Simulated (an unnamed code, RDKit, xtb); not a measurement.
# C5H11ClSi: ranking a sample of isomers, part 2 of 2

Which of a sample of isomers of C5H11ClSi is the most stable in the gas at 298.15 K, and what are its properties? The sample is small against all isomers, and the most stable one of this formula need not be in it.

xtb, the unnamed code and PySCF; isolated molecules. The steps go on from the part before.

### Step 6. After refinement

| label | spin | r2SCAN-D4/def2-SVP (kcal/mol) | PBE-D3(BJ)/def2-SVP, relaxed (kcal/mol) | time |
| --- | --- | --- | --- | --- |
| c052d | singlet | 0.0 | 0.0 | 23 s |
| c139a | singlet | 8.0 | 8.3 | 18 s |
| c385c | singlet | 11.8 | 12.2 | 14 s |
| c571a | singlet | 19.3 | 18.0 | 71 s |
| c618a | singlet | 19.1 | 18.6 | 44 s |

c052d: Some bond lengths: C1–C2 1.351 Å, C2–C3 1.507 Å, C2–C4 1.518 Å, C4–C5 1.540 Å, C4–Si7 1.906 Å, Cl6–Si7 2.094 Å, C1–H8 1.101 Å, C1–H9 1.100 Å, C3–H10 1.107 Å, C3–H11 1.110 Å, C3–H12 1.112 Å, C4–H13 1.113 Å, C5–H14 1.110 Å, C5–H15 1.109 Å, C5–H16 1.109 Å, Si7–H17 1.501 Å. Some angles: C1–C2–C3 121.8°, C1–C2–C4 122.5°, C3–C2–C4 115.7°, C2–C4–C5 115.3°, C2–C4–Si7 110.8°, C5–C4–Si7 106.5°, C4–Si7–Cl6 112.8°, C2–C1–H8 120.8°, C2–C1–H9 122.4°, C2–C3–H10 111.8°.

c139a: Some bond lengths: C2–C3 1.548 Å, C3–C4 1.542 Å, C4–C5 1.548 Å, C1–Cl6 1.815 Å, C1–Si7 1.909 Å, C2–Si7 1.906 Å, C5–Si7 1.906 Å, C1–H8 1.108 Å, C1–H9 1.109 Å, Si7–H10 1.510 Å, C2–H11 1.112 Å, C2–H12 1.108 Å, C3–H13 1.113 Å, C3–H14 1.111 Å, C4–H15 1.111 Å, C4–H16 1.112 Å. Some angles: C2–C3–C4 108.8°, C3–C2–Si7 103.3°, C3–C4–C5 109.0°, C4–C5–Si7 103.1°, Cl6–C1–Si7 109.7°, C1–Si7–C2 112.3°, C1–Si7–C5 112.7°, C2–Si7–C5 95.9°, C2–C3–H13 109.4°, C2–C3–H14 111.9°.

c385c: Some bond lengths: C1–C2 1.527 Å, C2–C3 1.545 Å, C3–C4 1.543 Å, C2–C5 1.548 Å, C1–Cl6 1.814 Å, C4–Si7 1.914 Å, C5–Si7 1.909 Å, C1–H8 1.107 Å, C1–H9 1.108 Å, C2–H10 1.117 Å, C3–H11 1.112 Å, C3–H12 1.111 Å, C4–H13 1.111 Å, C4–H14 1.108 Å, Si7–H15 1.507 Å, Si7–H16 1.506 Å. Some angles: C1–C2–C3 113.7°, C1–C2–C5 113.9°, C3–C2–C5 108.5°, C2–C1–Cl6 112.9°, C2–C3–C4 109.3°, C3–C4–Si7 103.4°, C2–C5–Si7 104.1°, C4–Si7–C5 95.2°, C1–C2–H10 104.7°, C3–C2–H10 107.5°.

c571a: Some bond lengths: C1–C2 1.560 Å, C2–C3 1.556 Å, C3–C4 1.539 Å, C1–C5 1.535 Å, C4–C5 1.528 Å, C5–Cl6 1.837 Å, C1–Si7 1.907 Å, Si7–H8 1.501 Å, Si7–H9 1.508 Å, Si7–H10 1.505 Å, C1–H11 1.114 Å, C2–H12 1.109 Å, C2–H13 1.108 Å, C3–H14 1.108 Å, C3–H15 1.108 Å, C4–H16 1.107 Å. Some angles: C1–C2–C3 106.0°, C2–C1–C5 104.9°, C2–C1–Si7 115.1°, C5–C1–Si7 116.4°, C2–C3–C4 105.4°, C3–C4–C5 103.9°, C1–C5–C4 103.7°, C1–C5–Cl6 110.8°, C4–C5–Cl6 109.6°, C1–C2–H12 111.6°.

### Step 7. Are they minima? Harmonic frequencies

The lowest few in one piece go on as finalists (c571a, c618a drop out). In this search the thermal terms come from GFN2-xTB at its own nearest minimum. The first, c052d:

start.xyz reads:

```xyz
18
c052d
C      0.679507     0.455187     0.333116
C     -0.090128     0.138524    -0.731665
C      0.095575     0.802078    -2.072309
C     -1.186756    -0.908858    -0.662134
C     -1.874587    -1.049903     0.708002
Cl     0.371790    -2.692600    -3.006249
Si    -0.506429    -2.632768    -1.106729
H      1.477846     1.208244     0.246620
H      0.547738    -0.018326     1.317629
H      0.941640     1.515524    -2.064689
H      0.278207     0.048391    -2.866630
H     -0.824112     1.353932    -2.365769
H     -1.954036    -0.671123    -1.432260
H     -1.187155    -1.442903     1.485544
H     -2.236199    -0.063268     1.063704
H     -2.742675    -1.737753     0.657913
H      0.538184    -3.024130    -0.101982
H     -1.622498    -3.641356    -1.109043
```

Command:

```bash
$ xtb start.xyz --gfn 2 --ohess tight
```

The program printed, shortened:

```text
* xtb version 6.7.1
[...]
          :  # basis functions                  51          :
[...]
          :  # electrons                        42          :
[...]
          :  Hamiltonian                  GFN2-xTB          :
[...]
          :  net charge                          0          :
          :  unpaired electrons                  0          :
[...]
   *** convergence criteria satisfied after 16 iterations ***
[...]
   *** GEOMETRY OPTIMIZATION CONVERGED AFTER 20 ITERATIONS ***
[...]
   *** convergence criteria satisfied after 3 iterations ***
[...]
         ::                     SUMMARY                     ::
         :::::::::::::::::::::::::::::::::::::::::::::::::::::
         :: total energy             -22.615300718177 Eh    ::
         :: gradient norm              0.000415016877 Eh/a0 ::
         :: HOMO-LUMO gap              4.711644719586 eV    ::
         ::.................................................::
         :: SCC energy               -22.904509614007 Eh    ::
         :: -> isotropic ES            0.023230612069 Eh    ::
         :: -> anisotropic ES          0.004700346409 Eh    ::
         :: -> anisotropic XC          0.010262651995 Eh    ::
         :: -> dispersion             -0.014567033041 Eh    ::
         :: repulsion energy           0.289208895830 Eh    ::
         :: add. restraining           0.000000000000 Eh    ::
         :: total charge               0.000000000000 e     ::
         :::::::::::::::::::::::::::::::::::::::::::::::::::::
[...]
        21        2.0000           -0.3767835             -10.2528 (HOMO)
        22                         -0.2036340              -5.5412 (LUMO)
[...]
molecular dipole:
                 x           y           z       tot (Debye)
 q only:       -0.402      -0.181       0.451
   full:       -0.468       0.049       0.526       1.795
molecular quadrupole (traceless):
[...]
          | TOTAL ENERGY              -22.615300718384 Eh   |
          | TOTAL ENTHALPY            -22.461584885779 Eh   |
          | TOTAL FREE ENERGY         -22.508158335397 Eh   |
          | GRADIENT NORM               0.000415240847 Eh/α |
[...]
```

### Step 8. Zero-point energy and free-energy terms

As xtb prints them, at 298.15 K, with its own treatment of low modes:

| label | SMILES | spin | lowest mode (cm⁻¹) | zero-point (kcal/mol) | G − E (kcal/mol) |
| --- | --- | --- | --- | --- | --- |
| c052d | C=C(C)[C@H](C)[SiH2]Cl | singlet | 34 | 89.5 | 67.2 |
| c139a | ClC[SiH]1CCCC1 | singlet | 51 | 92.5 | 71.1 |
| c385c | ClC[C@@H]1CC[SiH2]C1 | singlet | 76 | 91.2 | 70.3 |

### Step 9. Last filter: a higher level

Each finalist gets a single point at CCSD(T)/def2-SVP + MP2/def2-TZVPP - MP2/def2-SVP.

c052d, CCSD(T)/def2-SVP:

input.yaml reads:

```yaml
basis:
  gaussian: {orbitals: def2-SVP}
crystal:
  periodic: [false, false, false]
  atoms:
    - {symbol: C, position_ang: [0.679507, 0.455187, 0.333116]}
    - {symbol: C, position_ang: [-0.090128, 0.138524, -0.731665]}
    - {symbol: C, position_ang: [0.095575, 0.802078, -2.072309]}
    - {symbol: C, position_ang: [-1.186756, -0.908858, -0.662134]}
    - {symbol: C, position_ang: [-1.874587, -1.049903, 0.708002]}
    - {symbol: Cl, position_ang: [0.371790, -2.692600, -3.006249]}
    - {symbol: Si, position_ang: [-0.506429, -2.632768, -1.106729]}
    - {symbol: H, position_ang: [1.477846, 1.208244, 0.246620]}
    - {symbol: H, position_ang: [0.547738, -0.018326, 1.317629]}
    - {symbol: H, position_ang: [0.941640, 1.515524, -2.064689]}
    - {symbol: H, position_ang: [0.278207, 0.048391, -2.866630]}
    - {symbol: H, position_ang: [-0.824112, 1.353932, -2.365769]}
    - {symbol: H, position_ang: [-1.954036, -0.671123, -1.432260]}
    - {symbol: H, position_ang: [-1.187155, -1.442903, 1.485544]}
    - {symbol: H, position_ang: [-2.236199, -0.063268, 1.063704]}
    - {symbol: H, position_ang: [-2.742675, -1.737753, 0.657913]}
    - {symbol: H, position_ang: [0.538184, -3.024130, -0.101982]}
    - {symbol: H, position_ang: [-1.622498, -3.641356, -1.109043]}
magnetization: {spin_polarized: false}
correlation: {method: ccsd_t, frozen_orbitals: {Si: 5, C: 1, H: 0, Cl: 5}}
```

Command:

```bash
$ dft run input.yaml --threads 4 --pin off --max-ram 7830MiB --events-out events.jsonl --progress --plain --runs-dir runs
```

The program printed, shortened:

```text
Warning: RAYON_NUM_THREADS=4 ignored (pool sized by the plan → 4); use --threads N
Functional definition: HF
  name "HF"
[...]
1633 factors; integrals over basis functions are off by at most 1.2e-3 eV
[...]
mean field -25683.02944252 eV, -943.8339234302 hartree, gradient 1.3e-6 eV, S^2 0.000000; 0 other end points of the search recorded, 0 dependent functions left out
15 core orbitals not correlated: weight in the atoms' cores, before any rotation towards them, 1.000 or more for the frozen orbitals, at most 0.000 for the correlated occupied ones
reference -25683.02944252 eV, -943.8339234302 hartree; 21, 21 occupied and 125, 125 virtual orbitals, 1633 factors
second order -25.45898984 eV of doubles, -0.00000000 eV of singles
cycle   1  -26.96252404 eV  change    -1.5e0 eV  update   1.1e-1
[...]
cycle   8  -27.82082417 eV  change   -3.6e-5 eV  update   4.8e-5
perturbative correction -0.90027958 eV, -0.0330846644 hartree
Total energy: -25711.75054628 eV, -944.8894045252 hartree
```

Wall time 50 s (4 threads of Arm Neoverse V1, shared host); peak memory 1.6 GiB.

### Step 10. c052d at MP2/def2-TZVPP

Edit input.yaml of step 9 so:

```diff
@@ -1,3 +1 @@
-basis:
-  gaussian: {orbitals: def2-SVP}
 crystal:
@@ -23,3 +21,7 @@
     - {symbol: H, position_ang: [-1.622498, -3.641356, -1.109043]}
-magnetization: {spin_polarized: false}
-correlation: {method: ccsd_t, frozen_orbitals: {Si: 5, C: 1, H: 0, Cl: 5}}
+basis:
+  gaussian:
+    orbitals: def2-TZVPP
+correlation:
+  method: mp2
+  frozen_orbitals: {Si: 5, C: 1, H: 0, Cl: 5}
```

Command:

```bash
$ dft run input.yaml --threads 4 --pin off --max-ram 7830MiB --events-out events.jsonl --progress --plain --runs-dir runs
```

The program printed:

```text
Warning: RAYON_NUM_THREADS=4 ignored (pool sized by the plan → 4); use --threads N
Functional definition: HF
  name "HF"
  exchange = exact_x
  correlation = 0
2283 factors; integrals over basis functions are off by at most 1.1e-3 eV
mean field evaluation 1: about -25690.3739 eV, gradient 4.1e1 eV
mean field evaluation 2: about -25690.7450 eV, gradient 4.1e1 eV
mean field evaluation 4: about -25695.7690 eV, gradient 4.9e0 eV
mean field evaluation 8: about -25695.8583 eV, gradient 3.8e-1 eV
mean field -25695.85888081 eV, -944.3053965909 hartree, gradient 3.5e-6 eV, S^2 0.000000; 0 other end points of the search recorded, 0 dependent functions left out
15 core orbitals not correlated: weight in the atoms' cores, before any rotation towards them, 1.000 or more for the frozen orbitals, at most 0.000 for the correlated occupied ones
reference -25695.85888081 eV, -944.3053965909 hartree; 21, 21 occupied and 357, 357 virtual orbitals, 2283 factors
second order -31.82933488 eV of doubles, -0.00000000 eV of singles
Total energy: -25727.68821568 eV, -945.4751030729 hartree
```

Run time: 19 s. Hardware: 4 threads of Arm Neoverse V1, shared host; peak memory 1.7 GiB.

### Step 11. c139a at CCSD(T)/def2-SVP

input.yaml reads:

```yaml
basis:
  gaussian:
    orbitals: def2-SVP
crystal:
  periodic: [false, false, false]
  atoms:
    - {symbol: C, position_ang: [0.684946, -0.368843, 3.115634]}
    - {symbol: C, position_ang: [1.450546, 0.233337, 0.100211]}
    - {symbol: C, position_ang: [0.436114, 0.099211, -1.060961]}
    - {symbol: C, position_ang: [-0.879884, -0.483912, -0.507803]}
    - {symbol: C, position_ang: [-1.304313, 0.327251, 0.740184]}
    - {symbol: Cl, position_ang: [0.471630, -2.116915, 2.678412]}
    - {symbol: Si, position_ang: [0.358753, 0.722818, 1.583426]}
    - {symbol: H, position_ang: [-0.020592, -0.147250, 3.941292]}
    - {symbol: H, position_ang: [1.714674, -0.248557, 3.508125]}
    - {symbol: H, position_ang: [0.500621, 2.156965, 2.034181]}
    - {symbol: H, position_ang: [1.902674, -0.755392, 0.331581]}
    - {symbol: H, position_ang: [2.278921, 0.934007, -0.123169]}
    - {symbol: H, position_ang: [0.233857, 1.104328, -1.494249]}
    - {symbol: H, position_ang: [0.835192, -0.523532, -1.889539]}
    - {symbol: H, position_ang: [-1.673645, -0.498344, -1.284512]}
    - {symbol: H, position_ang: [-0.705376, -1.539453, -0.206325]}
    - {symbol: H, position_ang: [-1.800014, 1.276739, 0.443730]}
    - {symbol: H, position_ang: [-2.013088, -0.225042, 1.388965]}
correlation:
  method: ccsd_t
  frozen_orbitals: {Si: 5, C: 1, H: 0, Cl: 5}
```

Command:

```bash
$ dft run input.yaml --threads 4 --pin off --max-ram 7830MiB --events-out events.jsonl --progress --plain --runs-dir runs
```

The program printed, shortened:

```text
Warning: RAYON_NUM_THREADS=4 ignored (pool sized by the plan → 4); use --threads N
Functional definition: HF
  name "HF"
[...]
1637 factors; integrals over basis functions are off by at most 1.2e-3 eV
[...]
mean field -25682.38103515 eV, -943.8100948988 hartree, gradient 2.0e-6 eV, S^2 0.000000; 0 other end points of the search recorded, 0 dependent functions left out
15 core orbitals not correlated: weight in the atoms' cores, before any rotation towards them, 1.000 or more for the frozen orbitals, at most 0.000 for the correlated occupied ones
reference -25682.38103515 eV, -943.8100948988 hartree; 21, 21 occupied and 125, 125 virtual orbitals, 1637 factors
second order -25.58298241 eV of doubles, -0.00000000 eV of singles
cycle   1  -27.10656129 eV  change    -1.5e0 eV  update   1.0e-1
[...]
cycle   8  -27.91881652 eV  change   -2.0e-6 eV  update   3.0e-5
perturbative correction -0.87863743 eV, -0.0322893301 hartree
Total energy: -25711.17848911 eV, -944.8683818120 hartree
```

Run time: 49 s. Hardware: 4 threads of Arm Neoverse V1, shared host; peak memory 1.6 GiB.

### Step 12. The ranking

Energies in kcal/mol from c052d; G adds the thermal terms to the CCSD(T)/def2-SVP + MP2/def2-TZVPP - MP2/def2-SVP energy. The columns left of the relaxed level are at the tight-binding geometries.

| label | SMILES | spin | GFN2-xTB | HF/STO-3G | r2SCAN-D4/def2-SVP | PBE-D3(BJ)/def2-SVP | HF/def2-SVP | MP2/def2-SVP | CCSD(T)/def2-SVP + MP2/def2-TZVPP - MP2/def2-SVP | G | share at equilibrium | T1 |
| --- | --- | --- | --- | --- | --- | --- | --- | --- | --- | --- | --- | --- |
| c052d | C=C(C)[C@H](C)[SiH2]Cl | singlet | 0.0 | 0.0 | 0.0 | 0.0 | 0.0 | 0.0 | 0.0 | 0.0 | 100.0 % | 0.009 |
| c139a | ClC[SiH]1CCCC1 | singlet | 21.2 | -21.8 | 8.0 | 8.3 | 15.0 | 12.1 | 11.1 | 14.9 | < 0.1 % | 0.009 |
| c385c | ClC[C@@H]1CC[SiH2]C1 | singlet | 12.2 | -13.7 | 11.8 | 12.2 | 18.5 | 14.0 | 15.7 | 18.8 | < 0.1 % | 0.009 |

Lowest found: c052d, `C=C(C)[C@H](C)[SiH2]Cl`, a singlet. Some bond lengths: C1–C2 1.351 Å, C2–C3 1.507 Å, C2–C4 1.518 Å, C4–C5 1.540 Å, C4–Si7 1.906 Å, Cl6–Si7 2.094 Å, C1–H8 1.101 Å, C1–H9 1.100 Å, C3–H10 1.107 Å, C3–H11 1.110 Å, C3–H12 1.112 Å, C4–H13 1.113 Å, C5–H14 1.110 Å, C5–H15 1.109 Å, C5–H16 1.109 Å, Si7–H17 1.501 Å. Some angles: C1–C2–C3 121.8°, C1–C2–C4 122.5°, C3–C2–C4 115.7°, C2–C4–C5 115.3°, C2–C4–Si7 110.8°, C5–C4–Si7 106.5°, C4–Si7–Cl6 112.8°, C2–C1–H8 120.8°, C2–C1–H9 122.4°, C2–C3–H10 111.8°.

```xyz
18

C     0.6795    0.4552    0.3331
C    -0.0901    0.1385   -0.7317
C     0.0956    0.8021   -2.0723
C    -1.1868   -0.9089   -0.6621
C    -1.8746   -1.0499    0.7080
Cl    0.3718   -2.6926   -3.0062
Si   -0.5064   -2.6328   -1.1067
H     1.4778    1.2082    0.2466
H     0.5477   -0.0183    1.3176
H     0.9416    1.5155   -2.0647
H     0.2782    0.0484   -2.8666
H    -0.8241    1.3539   -2.3658
H    -1.9540   -0.6711   -1.4323
H    -1.1872   -1.4429    1.4855
H    -2.2362   -0.0633    1.0637
H    -2.7427   -1.7378    0.6579
H     0.5382   -3.0241   -0.1020
H    -1.6225   -3.6414   -1.1090
```

### Step 13. What came out

The summary covers parts 1 to 2.

| quantity | value |
| --- | --- |
| lowest structure found | C=C(C)[C@H](C)[SiH2]Cl, singlet |
| next finalist | ClC[SiH]1CCCC1, singlet, 14.9 kcal/mol higher in G |
| share at equilibrium, among the finalists | 100.0 % |
| funnel | 44 starts, 43 minima at GFN2-xTB, 17 screening runs, 5 relaxed, 3 ranked |

What this shows: The lowest structure found is `C=C(C)[C@H](C)[SiH2]Cl`. Among the finalists first place is clear (14.9 kcal/mol); structures outside the list aren't covered. GFN2-xTB, r2SCAN-D4/def2-SVP, PBE-D3(BJ)/def2-SVP, HF/def2-SVP and MP2/def2-SVP already put its bonding pattern lowest among the structures in one piece; HF/STO-3G favours the singlet ClC[SiH]1CCCC1. 7 minima inside the window were never screened. The search is not exhaustive (a finite list of starts, one conformer a finalist), so a lower isomer can't be ruled out. Only 14 drawn patterns were tried, so whole families of isomers are missing, and the result ranks this sample alone. The lowest isomer need not be the one that is made and kept in a bottle, which depends on barriers.
